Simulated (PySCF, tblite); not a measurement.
# C4H2ClS2−: diradical character

Wanted: diradical character for C4H2ClS2− (`[S-]c1ccc(Cl)s1`).

Programs: tblite 0.8.0 and PySCF 2.14.0, with routines of our own; each step states its level. All values are computed. Atoms count from 0.

### 1 The starting structure

9 atoms, charge -1, high-spin multiplicity 1; geometry from: distance geometry.

### 2 Geometry optimisation with GFN2-xTB, multiplicity 1

The job: settings as JSON, then the geometry in Å.

```
{"job": {"kind": "relax", "method": "GFN2-xTB"}, "charge": -1, "multiplicity": 1}
S     -2.791600     1.046400    -0.964900
C     -1.129100     0.642300    -0.332800
C     -0.644900    -0.633900    -0.303000
C      0.619200    -0.734600     0.205100
C      1.152100     0.471900     0.585600
Cl     2.782400     0.614300     1.277100
S      0.067100     1.796100     0.314300
H     -1.212100    -1.509600    -0.653600
H      1.156900    -1.692900     0.299400
```

Started as:

```
$ OMP_NUM_THREADS=1 python exch_run.py task.json out
```

The driver reads the jobs from task.json and runs them one after another.

Log:

```text
step      E/eV     max force
  0    -567.10653    3.869
  1    -567.34779    1.619
  2    -567.41810    0.711
  3    -567.43584    0.432
  4    -567.44499    0.347
  5    -567.45736    0.351
  6    -567.46529    0.322
  7    -567.47283    0.289
  8    -567.47700    0.181
  9    -567.47906    0.100
 10    -567.47997    0.091
 11    -567.48057    0.079
 12    -567.48088    0.051
 13    -567.48103    0.040
 14    -567.48111    0.037
 15    -567.48118    0.031
 16    -567.48125    0.032
 17    -567.48130    0.020
 18    -567.48132    0.008
```

Along the way:

```tsv
step	energy from step 0 (eV)	largest force (eV/Å)
0	0.0000	3.8689
1	-0.2413	1.6193
2	-0.3116	0.7112
3	-0.3293	0.4320
4	-0.3385	0.3473
5	-0.3508	0.3507
6	-0.3588	0.3223
7	-0.3663	0.2888
8	-0.3705	0.1809
9	-0.3725	0.0999
10	-0.3734	0.0913
11	-0.3740	0.0789
12	-0.3743	0.0510
13	-0.3745	0.0397
14	-0.3746	0.0366
15	-0.3746	0.0313
16	-0.3747	0.0318
17	-0.3748	0.0201
18	-0.3748	0.0084
```

Distances of close pairs at the start and the end, largest changes first:

```tsv
bond	before (Å)	after (Å)	change (Å)
S0–C1	1.824	1.670	-0.154
C4–Cl5	1.777	1.725	-0.052
C2–C3	1.366	1.404	+0.038
C3–H8	1.103	1.078	-0.025
C2–H7	1.101	1.076	-0.024
C3–C4	1.373	1.358	-0.015
C1–C2	1.365	1.377	+0.011
C1–S6	1.784	1.794	+0.010
```

The end geometry stands in the next job.

### 3 Optimising the geometry at PBE0-D3(BJ)/def2-SVP, multiplicity 1

The job: settings as JSON, then the geometry in Å.

```
{"job": {"kind": "geom", "xc": "PBE0", "basis": "def2-SVP", "d3": "d3bj", "grid": 1, "mult": 1}, "charge": -1, "multiplicity": 1}
S     -2.660893     1.127328    -0.914102
C     -1.170830     0.613014    -0.363268
C     -0.655821    -0.663000    -0.319006
C      0.642537    -0.765953     0.205571
C      1.153931     0.436387     0.576110
Cl     2.713490     0.711775     1.258976
S      0.049249     1.753116     0.292431
H     -1.226450    -1.506959    -0.666214
H      1.181909    -1.693722     0.306344
```

Log:

```text
step   0  E = -1409.14433885  max force = 0.015726
step   1  E = -1409.14563622  max force = 0.013252
step   2  E = -1409.14656793  max force = 0.004393
step   3  E = -1409.14656412  max force = 0.004172
step   4  E = -1409.14667755  max force = 0.001503
step   5  E = -1409.14668877  max force = 0.000307
optimisation converged
```

Wall time 87 s (1 thread of AMD EPYC, shared host); peak memory 0.54 GiB.

The steps of the relaxation:

```tsv
step	energy from step 0 (eV)	largest force component (eV/Å)
0	0.0000	0.8087
1	-0.0353	0.6814
2	-0.0607	0.2259
3	-0.0606	0.2145
4	-0.0636	0.0773
5	-0.0639	0.0158
```

Distances of close pairs at the start and the end, largest changes first:

```tsv
bond	before (Å)	after (Å)	change (Å)
S0–C1	1.670	1.695	+0.025
C1–C2	1.377	1.397	+0.020
C2–C3	1.404	1.421	+0.017
C2–H7	1.076	1.091	+0.015
C3–H8	1.078	1.093	+0.015
C4–Cl5	1.725	1.737	+0.013
C3–C4	1.358	1.369	+0.011
C1–S6	1.794	1.789	-0.005
```

The end geometry stands in the next job.

```tsv
at the end point	value
point group (found at 0.08 Å tolerance)	Cs
```

### 4 Geometry optimisation at PBE0-D3(BJ)/def2-SVP, multiplicity 3

The job: settings as JSON, then the geometry in Å.

```
{"job": {"kind": "geom", "xc": "PBE0", "basis": "def2-SVP", "d3": "d3bj", "grid": 1, "mult": 3, "from_first": true}, "charge": -1, "multiplicity": 3}
S     -2.692842     1.191299    -0.913684
C     -1.195140     0.610506    -0.372920
C     -0.659517    -0.678662    -0.321755
C      0.655379    -0.772895     0.208904
C      1.169289     0.440389     0.580875
Cl     2.737172     0.733858     1.269605
S      0.039320     1.727582     0.282620
H     -1.239519    -1.533696    -0.673599
H      1.212978    -1.706395     0.316797
```

Log:

```text
step   0  E = -1409.05042086  max force = 0.063873
step   1  E = -1409.05976221  max force = 0.014481
step   2  E = -1409.06136905  max force = 0.006932
step   3  E = -1409.06167147  max force = 0.002979
step   4  E = -1409.06168453  max force = 0.002972
step   5  E = -1409.06175771  max force = 0.002023
step   6  E = -1409.06182797  max force = 0.002956
step   7  E = -1409.06197332  max force = 0.004568
step   8  E = -1409.06223735  max force = 0.005520
step   9  E = -1409.06273106  max force = 0.007252
step  10  E = -1409.06341262  max force = 0.012373
step  11  E = -1409.06508287  max force = 0.013373
step  12  E = -1409.06651733  max force = 0.011280
step  13  E = -1409.06972824  max force = 0.012213
step  14  E = -1409.07345795  max force = 0.013147
step  15  E = -1409.07422374  max force = 0.015312
step  16  E = -1409.07620247  max force = 0.008089
step  17  E = -1409.07672278  max force = 0.006951
step  18  E = -1409.07717055  max force = 0.005225
step  19  E = -1409.07785646  max force = 0.005618
step  20  E = -1409.07846937  max force = 0.006917
step  21  E = -1409.07892391  max force = 0.003736
step  22  E = -1409.07912108  max force = 0.000841
step  23  E = -1409.07913690  max force = 0.000524
step  24  E = -1409.07914397  max force = 0.000245
optimisation converged
```

Run time: 9.8 min. Hardware: 1 thread of AMD EPYC, shared host; peak memory 0.48 GiB.

Along the way:

```tsv
step	energy from step 0 (eV)	largest force component (eV/Å)
0	0.0000	3.2845
1	-0.2542	0.7446
2	-0.2979	0.3565
3	-0.3061	0.1532
4	-0.3065	0.1528
5	-0.3085	0.1040
6	-0.3104	0.1520
7	-0.3144	0.2349
8	-0.3215	0.2838
9	-0.3350	0.3729
10	-0.3535	0.6362
11	-0.3990	0.6877
12	-0.4380	0.5800
13	-0.5254	0.6280
14	-0.6269	0.6760
15	-0.6477	0.7874
16	-0.7016	0.4160
17	-0.7157	0.3574
18	-0.7279	0.2687
19	-0.7466	0.2889
20	-0.7632	0.3557
21	-0.7756	0.1921
22	-0.7810	0.0432
23	-0.7814	0.0269
24	-0.7816	0.0126
```

Distances of close pairs at the start and the end, largest changes first:

```tsv
bond	before (Å)	after (Å)	change (Å)
C4–Cl5	1.737	2.239	+0.501
C3–C4	1.369	1.411	+0.042
C2–C3	1.421	1.393	-0.028
C4–S6	1.739	1.713	-0.026
S0–C1	1.695	1.675	-0.020
C1–C2	1.397	1.415	+0.018
C2–H7	1.091	1.093	+0.002
C1–S6	1.789	1.788	-0.001
```

Where it ended (Å):

```tsv
atom	x (Å)	y (Å)	z (Å)
S0	-2.7782	1.1075	-0.6852
C1	-1.1990	0.6209	-0.4111
C2	-0.6747	-0.6881	-0.2911
C3	0.6859	-0.7480	0.0037
C4	1.2877	0.5133	0.1980
Cl5	2.6304	0.6808	1.9816
S6	0.1528	1.7556	-0.1216
H7	-1.3291	-1.5541	-0.4190
H8	1.2513	-1.6758	0.1215
```

```tsv
at the end point	value
point group (found at 0.08 Å tolerance)	C1
⟨S²⟩	2.017
```

### 5 Diradical character (C4H2ClS2− (triplet)): CASSCF and SC-NEVPT2/def2-SVP (4,4), geometry of multiplicity 1

The job, as its differences from that of step 4:

```diff
@@ -1,2 +1,2 @@
-{"job": {"kind": "geom", "xc": "PBE0", "basis": "def2-SVP", "d3": "d3bj", "grid": 1, "mult": 3, "from_first": true}, "charge": -1, "multiplicity": 3}
+{"job": {"kind": "cas", "basis": "def2-SVP", "active": "natural", "max": 6}, "charge": -1, "high_spin_multiplicity": 3}
 S     -2.692842     1.191299    -0.913684
```

Method: CASSCF and SC-NEVPT2/def2-SVP spin states, gas phase.

Log:

```text
start orbitals: natural orbitals of the high-spin HF determinant (converged)
active space: 4 electrons in 4 orbitals, 36 closed; orbitals optimised for multiplicities 3 1
macro   0  E = -1406.6497252443  dE =  0.000e+00  |g| = 2.056e-01
macro   1  E = -1406.6552206984  dE = -5.495e-03  |g| = 8.430e-02
macro   2  E = -1406.6566773837  dE = -1.457e-03  |g| = 3.914e-02
macro   3  E = -1406.6574841147  dE = -8.067e-04  |g| = 3.122e-02
macro   4  E = -1406.6584141258  dE = -9.300e-04  |g| = 2.891e-02
macro   5  E = -1406.6586367766  dE = -2.227e-04  |g| = 1.678e-02
macro   6  E = -1406.6587043725  dE = -6.760e-05  |g| = 5.000e-03
macro   7  E = -1406.6587094679  dE = -5.095e-06  |g| = 2.273e-03
macro   8  E = -1406.6587103839  dE = -9.160e-07  |g| = 7.360e-04
macro   9  E = -1406.6587104969  dE = -1.130e-07  |g| = 2.530e-04
macro  10  E = -1406.6587105075  dE = -1.054e-08  |g| = 7.694e-05
CASSCF converged, mean energy = -1406.6587105075
2S+1 = 3  root 0  E(CAS) = -1406.60352325  E(NEVPT2) = -1407.47685934  occupations 1.901 1.038 0.964 0.097
2S+1 = 3  root 1  E(CAS) = -1406.51614472  E(NEVPT2) = -1407.39629198  occupations 1.502 1.421 0.578 0.499
2S+1 = 1  root 0  E(CAS) = -1406.71389776  E(NEVPT2) = -1407.59447416  occupations 1.947 1.896 0.101 0.056
2S+1 = 1  root 1  E(CAS) = -1406.48560980  E(NEVPT2) = -1407.39107367  occupations 1.714 1.156 0.844 0.287
2S+1 = 1  root 2  E(CAS) = -1406.45877955  E(NEVPT2) = -1407.42298042  occupations 1.934 1.599 0.382 0.085
D(spin-spin) = 0.0940 cm-1, E/D = 0.270
D(spin-orbit) = -0.0000 cm-1, D(total) = 0.0940 cm-1, E/D = 0.270
```

Wall time 19 s (1 thread of AMD EPYC, shared host); peak memory 0.42 GiB.

In short:

```tsv
quantity	value
low less high spin (NEVPT2)	-73.8 kcal/mol
diradical index y0	0.10
zero-field D	0.094 cm⁻¹
```

Mulliken spin populations of the high-spin state:

```tsv
atom	value (e)
S0	0.27
C1	0.56
C2	0.25
C3	0.10
C4	0.67
Cl5	0.04
S6	0.12
H7	0.00
H8	0.00
```

Orbitals, density, ELF and potential are computed afterwards from the orbital file.

The spin density lies nearest to C1, C4 about 27 % each; S0 15 %; C2 12 %; S6 7 %.

### 6 Diradical character (C4H2ClS2− (triplet)): CASSCF and SC-NEVPT2/def2-SVP (2,2), geometry of multiplicity 1

The job, as its differences from that of step 5:

```diff
@@ -1,2 +1,2 @@
-{"job": {"kind": "cas", "basis": "def2-SVP", "active": "natural", "max": 6}, "charge": -1, "high_spin_multiplicity": 3}
+{"job": {"kind": "cas", "basis": "def2-SVP", "active": "magnetic"}, "charge": -1, "high_spin_multiplicity": 3}
 S     -2.692842     1.191299    -0.913684
```

Level: CASSCF and SC-NEVPT2/def2-SVP spin states, gas phase.

Log:

```text
start orbitals: natural orbitals of the high-spin HF determinant (converged)
active space: 2 electrons in 2 orbitals, 37 closed; orbitals optimised for multiplicities 3 1
macro   0  E = -1406.6165461566  dE =  0.000e+00  |g| = 1.946e-01
macro   1  E = -1406.6243840064  dE = -7.838e-03  |g| = 7.561e-02
macro   2  E = -1406.6265592453  dE = -2.175e-03  |g| = 4.624e-02
macro   3  E = -1406.6269737482  dE = -4.145e-04  |g| = 1.920e-02
macro   4  E = -1406.6272393318  dE = -2.656e-04  |g| = 1.683e-02
macro   5  E = -1406.6274690716  dE = -2.297e-04  |g| = 1.883e-02
macro   6  E = -1406.6277720183  dE = -3.029e-04  |g| = 2.001e-02
macro   7  E = -1406.6279379868  dE = -1.660e-04  |g| = 1.367e-02
macro   8  E = -1406.6280320437  dE = -9.406e-05  |g| = 6.005e-03
macro   9  E = -1406.6280512003  dE = -1.916e-05  |g| = 4.443e-03
macro  10  E = -1406.6280614027  dE = -1.020e-05  |g| = 3.032e-03
macro  11  E = -1406.6280665444  dE = -5.142e-06  |g| = 2.020e-03
macro  12  E = -1406.6280679183  dE = -1.374e-06  |g| = 1.250e-03
macro  13  E = -1406.6280683025  dE = -3.841e-07  |g| = 5.103e-04
macro  14  E = -1406.6280684018  dE = -9.934e-08  |g| = 2.808e-04
CASSCF converged, mean energy = -1406.6280684018
2S+1 = 3  root 0  E(CAS) = -1406.57376968  E(NEVPT2) = -1407.48654428  occupations 1.000 1.000
2S+1 = 1  root 0  E(CAS) = -1406.68236713  E(NEVPT2) = -1407.59805659  occupations 1.929 0.071
2S+1 = 1  root 1  E(CAS) = -1406.43225361  E(NEVPT2) = -1407.48136246  occupations 1.049 0.951
2S+1 = 1  root 2  E(CAS) = -1406.29985016  E(NEVPT2) = -1407.44041754  occupations 1.929 0.071
D(spin-spin) = 0.0682 cm-1, E/D = 0.114
D(spin-orbit) = 0.0000 cm-1, D(total) = 0.0682 cm-1, E/D = 0.114
```

Wall time 9.3 s (1 thread of AMD EPYC, shared host); peak memory 0.39 GiB.

From this job:

```tsv
quantity	value
low less high spin (NEVPT2)	-70.0 kcal/mol
diradical index y0	0.07
zero-field D	0.068 cm⁻¹
```

### 7 Diradical character (C₄H₂ClS₂− (triplet)): HF/def2-SVP, geometry of multiplicity 1

The job, as its differences from that of step 6:

```diff
@@ -1,2 +1,2 @@
-{"job": {"kind": "cas", "basis": "def2-SVP", "active": "magnetic"}, "charge": -1, "high_spin_multiplicity": 3}
+{"job": {"kind": "bs", "xc": "HF", "basis": "def2-SVP", "rks": true, "grid": 1}, "charge": -1, "high_spin_multiplicity": 3}
 S     -2.692842     1.191299    -0.913684
```

Level: HF/def2-SVP high-spin, broken-symmetry and restricted single points, gas phase.

Log:

```text
high-spin state, multiplicity 3
final grid: 90816 points
cycle   1  E = -1406.4391765752  dE =  1.784e+00  |g| = 4.297e-01  |ddm| = 2.914e+00
cycle   2  E = -1406.5303302386  dE = -9.115e-02  |g| = 3.098e-01  |ddm| = 1.028e+00
cycle   3  E = -1406.5829865833  dE = -5.266e-02  |g| = 6.653e-02  |ddm| = 4.931e-01
cycle   4  E = -1406.5894382237  dE = -6.452e-03  |g| = 2.887e-02  |ddm| = 1.855e-01
cycle   5  E = -1406.5907334132  dE = -1.295e-03  |g| = 1.826e-02  |ddm| = 6.460e-02
cycle   6  E = -1406.5915226390  dE = -7.892e-04  |g| = 1.110e-02  |ddm| = 5.718e-02
cycle   7  E = -1406.5920181646  dE = -4.955e-04  |g| = 7.894e-03  |ddm| = 4.992e-02
cycle   8  E = -1406.5923461729  dE = -3.280e-04  |g| = 6.753e-03  |ddm| = 4.177e-02
cycle   9  E = -1406.5926691071  dE = -3.229e-04  |g| = 6.287e-03  |ddm| = 4.679e-02
cycle  10  E = -1406.5930799029  dE = -4.108e-04  |g| = 5.699e-03  |ddm| = 6.837e-02
cycle  11  E = -1406.5935887415  dE = -5.088e-04  |g| = 4.508e-03  |ddm| = 1.059e-01
cycle  12  E = -1406.5938970181  dE = -3.083e-04  |g| = 3.084e-03  |ddm| = 9.507e-02
cycle  13  E = -1406.5940210311  dE = -1.240e-04  |g| = 2.074e-03  |ddm| = 6.405e-02
cycle  14  E = -1406.5940455155  dE = -2.448e-05  |g| = 1.638e-03  |ddm| = 1.697e-02
cycle  15  E = -1406.5940741104  dE = -2.859e-05  |g| = 1.020e-03  |ddm| = 4.800e-02
cycle  16  E = -1406.5940770021  dE = -2.892e-06  |g| = 8.556e-04  |ddm| = 2.342e-02
cycle  17  E = -1406.5940818706  dE = -4.868e-06  |g| = 5.402e-04  |ddm| = 9.057e-03
cycle  18  E = -1406.5940848469  dE = -2.976e-06  |g| = 1.348e-04  |ddm| = 1.370e-02
cycle  19  E = -1406.5940849022  dE = -5.534e-08  |g| = 7.958e-05  |ddm| = 5.912e-04
cycle  20  E = -1406.5940849317  dE = -2.947e-08  |g| = 3.639e-05  |ddm| = 7.331e-04
cycle  21  E = -1406.5940849359  dE = -4.195e-09  |g| = 1.861e-05  |ddm| = 3.341e-04
converged SCF energy = -1406.5940849359

broken-symmetry state, M_S = 0, start: spins of the second site flipped
final grid: 44616 points
cycle   1  E = -1406.6363796584  dE = -7.336e-02  |g| = 8.772e-02  |ddm| = 5.675e-01
cycle   2  E = -1406.6566567174  dE = -2.028e-02  |g| = 5.402e-02  |ddm| = 2.911e-01
cycle   3  E = -1406.6663809125  dE = -9.724e-03  |g| = 4.373e-02  |ddm| = 1.979e-01
cycle   4  E = -1406.6731051661  dE = -6.724e-03  |g| = 2.328e-02  |ddm| = 2.112e-01
cycle   5  E = -1406.6759765478  dE = -2.871e-03  |g| = 1.002e-02  |ddm| = 1.766e-01
cycle   6  E = -1406.6763096306  dE = -3.331e-04  |g| = 6.151e-03  |ddm| = 4.595e-02
cycle   7  E = -1406.6764911331  dE = -1.815e-04  |g| = 4.066e-03  |ddm| = 3.627e-02
cycle   8  E = -1406.6765688616  dE = -7.773e-05  |g| = 3.376e-03  |ddm| = 1.939e-02
cycle   9  E = -1406.6766509841  dE = -8.212e-05  |g| = 2.846e-03  |ddm| = 2.418e-02
cycle  10  E = -1406.6767391242  dE = -8.814e-05  |g| = 2.094e-03  |ddm| = 3.215e-02
cycle  11  E = -1406.6768102764  dE = -7.115e-05  |g| = 1.320e-03  |ddm| = 3.781e-02
cycle  12  E = -1406.6768403261  dE = -3.005e-05  |g| = 7.729e-04  |ddm| = 2.828e-02
cycle  13  E = -1406.6768515141  dE = -1.119e-05  |g| = 4.195e-04  |ddm| = 2.116e-02
cycle  14  E = -1406.6768539793  dE = -2.465e-06  |g| = 2.269e-04  |ddm| = 1.115e-02
cycle  15  E = -1406.6768543735  dE = -3.942e-07  |g| = 1.334e-04  |ddm| = 4.814e-03
cycle  16  E = -1406.6768544270  dE = -5.359e-08  |g| = 6.677e-05  |ddm| = 2.157e-03
cycle  17  E = -1406.6768544367  dE = -9.697e-09  |g| = 3.871e-05  |ddm| = 2.599e-04
converged SCF energy = -1406.6768544367

<S^2> high spin = 2.1342, broken symmetry = 0.1557
E(HS) - E(BS) = 18165.81 cm-1
J_noodleman = -18165.81 cm-1
J_unprojected = -9082.90 cm-1
J_yamaguchi = -9181.76 cm-1

restricted closed-shell singlet
final grid: 44616 points
cycle   1  E = -1406.6691174728  dE = -2.682e-02  |g| = 8.714e-02  |ddm| = 5.094e-01
cycle   2  E = -1406.6742482372  dE = -5.131e-03  |g| = 6.495e-02  |ddm| = 2.140e-01
cycle   3  E = -1406.6757087850  dE = -1.461e-03  |g| = 2.283e-02  |ddm| = 1.039e-01
cycle   4  E = -1406.6764449570  dE = -7.362e-04  |g| = 8.396e-03  |ddm| = 1.019e-01
cycle   5  E = -1406.6764905328  dE = -4.558e-05  |g| = 3.220e-03  |ddm| = 2.183e-02
cycle   6  E = -1406.6764981947  dE = -7.662e-06  |g| = 1.235e-03  |ddm| = 9.407e-03
cycle   7  E = -1406.6764991069  dE = -9.122e-07  |g| = 2.967e-04  |ddm| = 3.003e-03
cycle   8  E = -1406.6764992104  dE = -1.035e-07  |g| = 1.127e-04  |ddm| = 1.178e-03
cycle   9  E = -1406.6764992215  dE = -1.112e-08  |g| = 4.126e-05  |ddm| = 3.696e-04
cycle  10  E = -1406.6764992238  dE = -2.276e-09  |g| = 1.889e-05  |ddm| = 1.902e-04
converged SCF energy = -1406.6764992238
```

Run time: 9.9 s. Hardware: 1 thread of AMD EPYC, shared host; peak memory 0.39 GiB.

J and the spin gap of this run are not to be taken as properties: the broken-symmetry state has ⟨S²⟩ 0.16 where antiparallel sites give about 1.0, so the electrons meant to stay apart are largely paired.

Key values:

```tsv
quantity	value
closed shell less high spin	-51.7 kcal/mol
```

(Part 1 of 4 ends here.)
